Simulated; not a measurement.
# CdHg5S6: the cost of one run

Computed with an electronic-structure code (DFT PBE, scalar-relativistic, plane waves, PAW, unless a step's input says otherwise).

1 further run of the same task is left out (it didn't finish). Runs told in other sessions of the task aren't counted.

### Step 1. The system as given

Symmetry: P3m1, No. 156, trigonal system. Conventional cell: a = 4.135 Å, b = 4.135 Å, c = 20.312 Å, α = 90.00°, β = 90.00°, γ = 120.00°. Cd (site symmetry 3m) is surrounded by 4 S at 2.53 to 2.54 Å. Hg (site symmetry 3m) is surrounded by 4 S at 2.53 to 2.54 Å. S (site symmetry 3m) has 4 Hg at 2.53 to 2.54 Å in its first shell of neighbours. Only part of the 12 independent sites is listed.

As a file:

```cif
data_structure
_symmetry_space_group_name_H-M 'P3m1'
_symmetry_Int_Tables_number 156
_cell_length_a 4.1354
_cell_length_b 4.1354
_cell_length_c 20.3116
_cell_angle_alpha 90.000
_cell_angle_beta 90.000
_cell_angle_gamma 120.000
_cell_volume 300.83
loop_
_atom_site_label
_atom_site_type_symbol
_atom_site_symmetry_multiplicity
_atom_site_Wyckoff_symbol
_atom_site_fract_x
_atom_site_fract_y
_atom_site_fract_z
_atom_site_occupancy
Cd1 Cd 1 a 0.00000 0.00000 0.83337 1
Hg1 Hg 1 a 0.00000 0.00000 0.16671 1
Hg2 Hg 1 a 0.00000 0.00000 0.50004 1
Hg3 Hg 1 c 0.66667 0.33333 0.00004 1
Hg4 Hg 1 c 0.66667 0.33333 0.33337 1
Hg5 Hg 1 c 0.66667 0.33333 0.66671 1
S1 S 1 a 0.00000 0.00000 0.29163 1
S2 S 1 a 0.00000 0.00000 0.62496 1
S3 S 1 a 0.00000 0.00000 0.95829 1
S4 S 1 c 0.66667 0.33333 0.12496 1
S5 S 1 c 0.66667 0.33333 0.45829 1
S6 S 1 c 0.66667 0.33333 0.79163 1
```

The start is an ordering of an alloy on its end members' structure types: elements ordered on the sites of the HgS type, Cd/Hg on Hg (P3m1, No. 156).

### Step 2. Probe: one point on a coarse mesh

input.yaml

```yaml
crystal:
  lattice:
    - [4.13544781, 0.0, 0.0]
    - [-2.0677239, 3.58140286, 0.0]
    - [0.0, 0.0, 20.31160191]
  atoms:
    - { symbol: Cd, position: [0.66666667, 0.33333333, 0.83337444] }
    - { symbol: Hg, position: [0.66666667, 0.33333333, 0.16670777] }
    - { symbol: Hg, position: [0.66666667, 0.33333333, 0.50004111] }
    - { symbol: Hg, position: [0.33333333, 0.66666667, 4.111e-05] }
    - { symbol: Hg, position: [0.33333333, 0.66666667, 0.33337444] }
    - { symbol: Hg, position: [0.33333333, 0.66666667, 0.66670777] }
    - { symbol: S, position: [0.66666667, 0.33333333, 0.29162556] }
    - { symbol: S, position: [0.66666667, 0.33333333, 0.62495889] }
    - { symbol: S, position: [0.66666667, 0.33333333, 0.95829223] }
    - { symbol: S, position: [0.33333333, 0.66666667, 0.12495889] }
    - { symbol: S, position: [0.33333333, 0.66666667, 0.45829223] }
    - { symbol: S, position: [0.33333333, 0.66666667, 0.79162556] }
basis:
  ecutwfc: 420
kpoints:
  mp_grid: { grid: [6, 6, 1] }
hamiltonian:
  xc: pbe
scf:
  occupations: { method: gaussian, width: 0.1 }
  lower_state_search: "off"
output:
  forces: true
  stress: true
  eigenvalues: true
```

Command:

```bash
> dft run input.yaml --threads 1 --pin off --max-ram 2560MiB --backend cpu --events-out ev --progress --plain --runs-dir out
```

What time and memory should one allow on 1 thread of Intel Xeon at 2.50GHz (Skylake/Cascade Lake), shared host?

About 27 s, with a peak of 0.59 GiB.
